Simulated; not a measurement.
# CaPbI4: the cost of one run

Computed with an electronic-structure code (DFT PBE, scalar-relativistic, plane waves, PAW, unless a step's input says otherwise).

1 further run of the same task is left out (it didn't finish).

## 1. The starting structure

Symmetry: C2/m, No. 12, monoclinic system. The conventional cell has a = 16.614 Å, b = 4.568 Å, c = 7.984 Å, α = 90.00°, β = 118.58°, γ = 90.00°. Around Ca (site symmetry 2/m) lie 6 I at 3.16 Å. Pb (site symmetry 2/m) is surrounded by 6 I at 3.25 Å. I (site symmetry m) has 1 Ca at 3.16 Å and 2 Pb at 3.25 Å in its first shell of neighbours. I (site symmetry m) is surrounded by 2 Ca at 3.16 Å and 1 Pb at 3.25 Å.

As a file:

```xyz
6
Lattice="8.3070 -2.2839 0.0000 8.3070 2.2839 0.0000 -3.8195 0.0000 7.0114" Properties=species:S:1:pos:R:3 pbc="T T T"
Ca    6.3973    0.0000    3.5057
Pb    0.0000    0.0000    0.0000
I     9.2314    0.0000    2.1123
I    -0.9564    0.0000    5.4765
I     3.5631    0.0000    4.8991
I    13.7509    0.0000    1.5349
```

(A quick probe on a coarse mesh, which set the mesh and smearing, is not shown.)

## 3. Relaxing cell and atoms

The input, input.yaml:

```yaml
crystal:
  lattice:
    - [8.3069997888, -2.28389117, 0.0]
    - [8.3069997888, 2.28389117, 0.0]
    - [-3.8194833794, 0.0, 7.0113827885]
  atoms:
    - { symbol: Ca, position: [0.5, 0.5, 0.5] }
    - { symbol: Pb, position: [0.0, 0.0, 0.0] }
    - { symbol: I, position: [0.62490055, 0.62490055, 0.30127093] }
    - { symbol: I, position: [0.12200605, 0.12200605, 0.7810905] }
    - { symbol: I, position: [0.37509945, 0.37509945, 0.69872907] }
    - { symbol: I, position: [0.87799395, 0.87799395, 0.2189095] }
basis:
  ecutwfc: 420
kpoints:
  mp_grid: { grid: [6, 6, 4] }
hamiltonian:
  xc: pbe
scf:
  occupations: { method: gaussian, width: 0.02 }
output:
  forces: true
  stress: true
  eigenvalues: true
relax:
  adjacent_minimum: "off"
  f_tol: 0.01
  max_steps: 80
  cell: { stress_tol: 0.05 }
```

Started as:

```bash
$ dft run input.yaml --threads 1 --pin off --max-ram 2560MiB --backend cpu --events-out ev --progress --plain --runs-dir out
```

**Question.** How long does this run take on 1 thread of Arm Neoverse V1, shared host, and how much memory does it need?

About 6.2 min, with a peak of 0.87 GiB.
